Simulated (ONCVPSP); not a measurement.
# Manganese: generating and testing an ONCV potential

Aim: build the potential from the settings below, then test how well it stands in for the atom: other configurations, scattering, ghost states and the plane-wave cutoff that it needs.

Method: ONCVPSP 4.0.1, BLYP, scalar-relativistic.

### Step 1. Starting point

The settings as typed:

* element: manganese (Mn, Z = 25)
* type: optimised norm-conserving Vanderbilt (ONCV)
* frozen core: [Ne]
* valence charge: 15
* reference configuration: 3s2 3p6 3d5 (charge +2)
* partial waves: 3s: rc 1.20 bohr, ncon 4, nbas 7, qcut 12.5 1/bohr, 1 projector; 3p: rc 1.10 bohr, ncon 4, nbas 8, qcut 14.7 1/bohr, 2 projectors, debl 3.4 Ha; 3d: rc 1.10 bohr, ncon 5, nbas 10, qcut 15.9 1/bohr, local
* local potential: the d channel
* core correction: not asked for

An earlier all-electron run gives the scale for the radii.

All-electron outer shells of the reference configuration (BLYP, scalar-relativistic, ld1.x):

```tsv
shell	level (eV)	outermost node (bohr)	outermost maximum (bohr)
3s	-103.54	0.34	0.74
3p	-72.34	0.31	0.75
3d	-24.34	–	0.75
4s	-19.71	1.05	2.27
4p	-14.16	1.14	2.67
```

### Step 2. Generation

Input file Mn.dat:

```
# ATOM AND REFERENCE CONFIGURATION
# atsym  z   nc   nv     iexc    psfile
  Mn 25.00    3    3  -106131      upf
#
#   n    l    f
    1    0    2.00
    2    0    2.00
    2    1    6.00
    3    0    2.00
    3    1    6.00
    3    2    5.00
#
# PSEUDOPOTENTIAL AND OPTIMIZATION
# lmax
    2
#
#   l,   rc,      ep,       ncon, nbas, qcut
    0    1.20    0.00    4    7   12.50
    1    1.10    0.00    4    8   14.70
    2    1.10    0.00    5   10   15.90
#
# LOCAL POTENTIAL
# lloc, lpopt,  rc(5),   dvloc0
    2    5    1.10    0.00
#
# VANDERBILT-KLEINMAN-BYLANDER PROJECTORs
# l, nproj, debl
    0    1    1.10
    1    2    3.40
    2    0    3.40
#
# MODEL CORE CHARGE
# icmod, fcfact, rcfact
    0    0.00    0.00
#
# LOG DERIVATIVE ANALYSIS
# epsh1, epsh2, depsh
   -5.00    5.00    0.04
#
# OUTPUT GRID
# rlmax, drl
    6.00    0.01
#
# TEST CONFIGURATIONS
# ncnf
    4
# nvcnf
#   n    l    f
    4
    3    0    2.00
    3    1    6.00
    3    2    5.00
    4    0    2.00
#
    4
    3    0    2.00
    3    1    6.00
    3    2    5.00
    4    0    1.00
#
    3
    3    0    2.00
    3    1    6.00
    3    2    4.00
#
    4
    3    0    2.00
    3    1    6.00
    3    2    5.00
    4    0    1.50
#
```

Command:

```console
$ oncvpsp.x < Mn.dat > Mn.out
```

The output, Mn.out (without the consistency checks and plot data):

```text
ONCVPSP  (Optimized Norm-Conservinng Vanderbilt PSeudopotential)
scalar-relativistic version 4.0.1

#   n    l    f        energy (Ha)
    1    0    2.00    -2.3703144E+02
    2    0    2.00    -2.7993128E+01
    2    1    6.00    -2.3821874E+01
    3    0    2.00    -3.8049653E+00
    3    1    6.00    -2.6584563E+00
    3    2    5.00    -8.9438704E-01

Reference configufation results
  iterations    29
  all-electron total energy (Ha)   -1.15771814D+03

Begin loop to  construct optimized pseudo wave functions
and semi-local pseudopoentials for all angular momenta

Calculating optimized projector #   1

 for l=   0

    Fraction of norm inside rc  0.867441
    Optimizing pswf for qcut=  12.50 a_B^-1,  ecut=  78.18 Ha
    Residual kinetic energy error=  1.11D-07 Ha

    Energy error per electron        Cutoff
         Ha          eV             Ha
         0.01000     0.27211       35.81
         0.00100     0.02721       46.73
         0.00010     0.00272       55.96
         0.00001     0.00027       63.35

   Wellstate for l =  1  n =  5
     eigenvalue =   0.7415
     asymptotic potential =   1.2415
     half-point radius =  3.1406

Calculating optimized projector #   1

 for l=   1

    Fraction of norm inside rc  0.744117
    Optimizing pswf for qcut=  14.70 a_B^-1,  ecut= 108.11 Ha
    Residual kinetic energy error=  1.47D-08 Ha

    Energy error per electron        Cutoff
         Ha          eV             Ha
         0.01000     0.27211       22.09
         0.00100     0.02721       49.11
         0.00010     0.00272       66.30
         0.00001     0.00027       78.73

Calculating optimized projector #   2

 for l=   1

    Fraction of norm inside rc  0.031379
    Optimizing pswf for qcut=  14.70 a_B^-1,  ecut= 108.11 Ha
    Residual kinetic energy error=  2.14D-09 Ha

    Energy error per electron        Cutoff
         Ha          eV             Ha
         0.01000     0.27211       17.26
         0.00100     0.02721       24.48
         0.00010     0.00272       56.03
         0.00001     0.00027       72.51

Calculating optimized projector #   1

 for l=   2

    Fraction of norm inside rc  0.559215
    Optimizing pswf for qcut=  15.88 a_B^-1,  ecut= 126.13 Ha
    Residual kinetic energy error=  2.35D-07 Ha

    Energy error per electron        Cutoff
         Ha          eV             Ha
         0.01000     0.27211       70.68
         0.00100     0.02721       87.55
         0.00010     0.00272      101.34
         0.00001     0.00027      111.82

Construct Vanderbilt / Kleinmman-Bylander projectors

B matrix Hermiticity error, ll=   1
   1   2   -3.0367E-04

  Orthonormal projector coefficients -7.3525E+01  1.0489E+01

Pseudoatom total energy -102.850378

Diagnostic tests using Vanderbilt-Kleinman-Bylander pseudopotentials
  1 or more projectors used as specified by nproj input data

   l    rcore       rmatch      e in        delta e   norm test  slope test

   0   1.2059090   1.2425230  -3.8049653  -0.0000079   0.9999948   0.9999999

   1   1.1024142   1.1358859  -2.6584563   0.0000224   1.0000182   1.0000730
   1   1.1024142   1.1358859   0.7415437   0.0001347   1.0006694   1.0006694

   2   1.1024142   1.1358859  -0.8943870   0.0000031   1.0000033   1.0000007

 Testing for bound ghosts
   n   l    E NL Schr. Eq   E Basis Diag.   E Cutoff

   1   0       -3.804973       -3.804615     87.66

       1                      -50.799354    249.04  WARNING - GHOST(-)
   2   1       -2.658434       -2.657882    249.04

 Testing for highly-localized positive-energy ghosts
       l    <radius>/rc     E Basis Diag.   E Cutoff

       0        0.677745        0.080150     87.66  WARNING - GHOST(+)

Test configuration 0

   n   l     f        eae           eps        diff
   1   0  2.0000 -237.03143768
   2   0  2.0000  -27.99312832
   2   1  6.0000  -23.82187445
   3   0  2.0000   -3.80496528   -3.80497321   -7.93D-06
   3   1  6.0000   -2.65845632   -2.65843387    2.24D-05
   3   2  5.0000   -0.89438704   -0.89438397    3.08D-06

    Total energies and differences
      AE_ref= -1.15771814D+03  AE_tst= -1.15771814D+03  dif=  0.00D+00
      PS_ref= -1.02850378D+02  PS_tst= -1.02850378D+02  dif=  2.84D-14
      PSP excitation error= -2.84D-14

Test configuration 1

   n   l     f        eae           eps        diff
   1   0  2.0000 -236.36225859
   2   0  2.0000  -27.34031294
   2   1  6.0000  -23.16766506
   3   0  2.0000   -3.14528779   -3.09880640    4.65D-02
   3   1  6.0000   -1.99853223   -1.95353852    4.50D-02
   3   2  5.0000   -0.24486702   -0.20537053    3.95D-02
   4   0  2.0000   -0.18458616   -0.19438687   -9.80D-03

    Total energies and differences
      AE_ref= -1.15771814D+03  AE_tst= -1.15860634D+03  dif= -8.88D-01
      PS_ref= -1.02850378D+02  PS_tst= -1.03784709D+02  dif= -9.34D-01
      PSP excitation error=  4.61D-02

Test configuration 2

   n   l     f        eae           eps        diff
   1   0  2.0000 -236.66972427
   2   0  2.0000  -27.64115874
   2   1  6.0000  -23.46907598
   3   0  2.0000   -3.44982783   -3.42028253    2.95D-02
   3   1  6.0000   -2.30339189   -2.27495216    2.84D-02
   3   2  5.0000   -0.54601132   -0.52099295    2.50D-02
   4   0  1.0000   -0.43908249   -0.46103848   -2.20D-02

    Total energies and differences
      AE_ref= -1.15771814D+03  AE_tst= -1.15829761D+03  dif= -5.79D-01
      PS_ref= -1.02850378D+02  PS_tst= -1.03460403D+02  dif= -6.10D-01
      PSP excitation error=  3.06D-02

Test configuration 3

   n   l     f        eae           eps        diff
   1   0  2.0000 -237.72231584
   2   0  2.0000  -28.70820766
   2   1  6.0000  -24.53478022
   3   0  2.0000   -4.46920732   -4.47018535   -9.78D-04
   3   1  6.0000   -3.31323138   -3.31401432   -7.83D-04
   3   2  4.0000   -1.51359192   -1.51326964    3.22D-04

    Total energies and differences
      AE_ref= -1.15771814D+03  AE_tst= -1.15652305D+03  dif=  1.20D+00
      PS_ref= -1.02850378D+02  PS_tst= -1.01655360D+02  dif=  1.20D+00
      PSP excitation error=  6.71D-05

Test configuration 4

   n   l     f        eae           eps        diff
   1   0  2.0000 -236.50850406
   2   0  2.0000  -27.48365060
   2   1  6.0000  -23.31125101
   3   0  2.0000   -3.29047566   -3.25097273    3.95D-02
   3   1  6.0000   -2.14391004   -2.10576471    3.81D-02
   3   2  5.0000   -0.38874738   -0.35526979    3.35D-02
   4   0  1.5000   -0.30722269   -0.32260987   -1.54D-02

    Total energies and differences
      AE_ref= -1.15771814D+03  AE_tst= -1.15848382D+03  dif= -7.66D-01
      PS_ref= -1.02850378D+02  PS_tst= -1.03655928D+02  dif= -8.06D-01
      PSP excitation error=  3.99D-02
```

It took 2.7 s on 1 thread, shared host.

All-electron and pseudo partial waves u(r) = r·R(r), from the program's wave files:

```
r (bohr)    3s AE   3s PS    3p AE   3p PS
   0.060   0.1941  0.0545  -0.3021  0.0184
   0.120  -0.3770  0.1195  -0.5624  0.0727
   0.180  -0.6349  0.2030  -0.5549  0.1594
   0.240  -0.5457  0.3087  -0.3546  0.2729
   0.300  -0.2553  0.4356  -0.0643  0.4060
   0.360   0.1022  0.5772   0.2400  0.5492
   0.420   0.4451  0.7240   0.5146  0.6922
   0.480   0.7318  0.8643   0.7397  0.8252
   0.540   0.9478  0.9869   0.9098  0.9393
   0.600   1.0937  1.0832   1.0272  1.0282
   0.660   1.1767  1.1474   1.0976  1.0882
   0.720   1.2085  1.1781   1.1293  1.1192
   0.780   1.2007  1.1770   1.1303  1.1231
   0.840   1.1640  1.1487   1.1082  1.1044
   0.900   1.1074  1.0991   1.0694  1.0678
   0.960   1.0382  1.0345   1.0191  1.0187
   1.020   0.9619  0.9607   0.9615  0.9614
   1.080   0.8828  0.8826   0.8998  0.8998
   1.140   0.8039  0.8039   0.8365  0.8365
   1.200   0.7274  0.7274   0.7733  0.7733
   1.260   0.6545  0.6545   0.7115  0.7115
   1.320   0.5861  0.5861   0.6521  0.6521
   1.380   0.5228  0.5228   0.5955  0.5955
   1.440   0.4647  0.4647   0.5423  0.5423
   1.500   0.4119  0.4119   0.4926  0.4926
   1.560   0.3641  0.3641   0.4464  0.4464
```

### Step 3. Transferability, from the output's test configurations

The tests as a table, with energies relative to 3s2 3p6 3d5.

```tsv
valence configuration	charge	ΔE all-electron (eV)	error AE − PS (meV)
3s2 3p6 3d5 4s2	0	-24.170	+1254
3s2 3p6 3d5 4s1	+1	-15.767	+833
3s2 3p6 3d4	+3	32.520	+1.8
3s2 3p6 3d5 4s1.5	+0.5	-20.834	+1086
```

### Step 4. Does it scatter like the atom?

Taken from the files of the generation run. The phase is arctan(r·R′/R) of the radial function R, unwrapped, with energies in Ha. A pole is an energy at which the radial function vanishes at the test radius. The pseudo phase is shifted by a multiple of π to meet the all-electron one at the reference energy. Levels narrower than the energy grid can be missing from the poles. The last column is the largest difference on the grid between −0.5 and +0.5 Ha.

| channel | radius (bohr) | reference (Ha) | poles AE | poles PS | window around the reference with phases within 0.05 rad (Ha) | largest difference near zero (rad) |
| --- | --- | --- | --- | --- | --- | --- |
| s | 1.22 | -3.80 | -2.42 | -2.46, 0.31 | below -1.0 | 2.862 |
| p | 1.12 | -2.66 | -0.32 | -0.32 | the whole range | 0.000 |
| d | 1.12 | -0.89 | 1.25 | 1.33 | below 3.5 | 0.004 |

Phases (rad) along the scan:

```
E (Ha)    s AE    s PS    p AE    p PS
 -4.96  -0.232  -0.240   0.510   0.512
 -4.48  -0.831  -0.833   0.162   0.163
 -4.00  -1.174  -1.174  -0.297  -0.296
 -3.52  -1.360  -1.360  -0.722  -0.721
 -3.04  -1.474  -1.475  -1.015  -1.015
 -2.56  -1.552  -1.557  -1.204  -1.204
 -2.08  -1.613  -1.622  -1.329  -1.329
 -1.60  -1.664  -1.683  -1.418  -1.418
 -1.12  -1.710  -1.753  -1.485  -1.485
 -0.64  -1.755  -1.875  -1.539  -1.539
 -0.16  -1.802  -3.042  -1.585  -1.585
  0.32  -1.854  -4.716  -1.626  -1.626
  0.80  -1.915  -4.855  -1.664  -1.664
  1.28  -1.990  -4.932  -1.700  -1.700
  1.76  -2.091  -5.002  -1.738  -1.738
  2.24  -2.232  -5.079  -1.778  -1.778
  2.72  -2.441  -5.173  -1.822  -1.821
  3.20  -2.753  -5.301  -1.873  -1.872
  3.68  -3.167  -5.485  -1.935  -1.932
  4.16  -3.579  -5.761  -2.013  -2.008
  4.64  -3.889  -6.151  -2.117  -2.108
```

### Step 5. Plane-wave cutoff and ghosts

Read off the output, the cutoffs (Ha) at which the residual kinetic energy of the hardest occupied pseudo-wave falls to 1 and 0.1 mHa per electron: 88 Ha and 101 Ha.

The program's own ghost test: GHOST(-) flagged for p at -1382.3 eV; GHOST(+) flagged for s at 2.18 eV.

Cutoff (Ha) at which the first wave of each channel reaches a given error (Ha per electron):

```
  error     s     p      d
1.0e-02  35.8  22.1   70.7
3.2e-03  41.3  27.1   79.6
1.0e-03  46.7  49.1   87.6
3.2e-04  51.3  58.7   94.7
1.0e-04  56.0  66.3  101.3
3.2e-05  59.8  72.9  106.7
1.0e-05  63.3  78.7  111.8
```

### Step 6. Summary of results

```
                                                quantity                           value
  cutoffs for 1 and 0.1 mHa per electron, occupied waves                88 Ha and 101 Ha
                                            bound ghosts                p at -1382.32 eV
                                          GHOST(+) flags                       s at 2 eV
                            largest test error (AE − PS)  +1254 meV, for 3s2 3p6 3d5 4s2
largest phase difference near zero energy, channels read                       2.862 rad
```

**Reading.** A bound ghost (p) makes it unfit for use: electrons can fall into a state that the atom doesn't have. The worst unpolarised test, 3s2 3p6 3d5 4s2, is off by 1254 meV on 24.2 eV; by total energies transferability rates as poor. It counts as very hard, with 88 Ha needed at the looser tolerance. At the looser tolerance the 3d wave is the slowest; 3p needs 49 Ha. Of the channels read, s scatters worst near zero energy, by up to 2.86 rad. A step near π is an extra or missing state, not a misfit of shape. The pseudo curves have a pole with no partner nearby in the atom's: s at 0.31 Ha. At positive energy that is a spurious or a displaced resonance. The program also flags highly localised states, GHOST(+) (s).
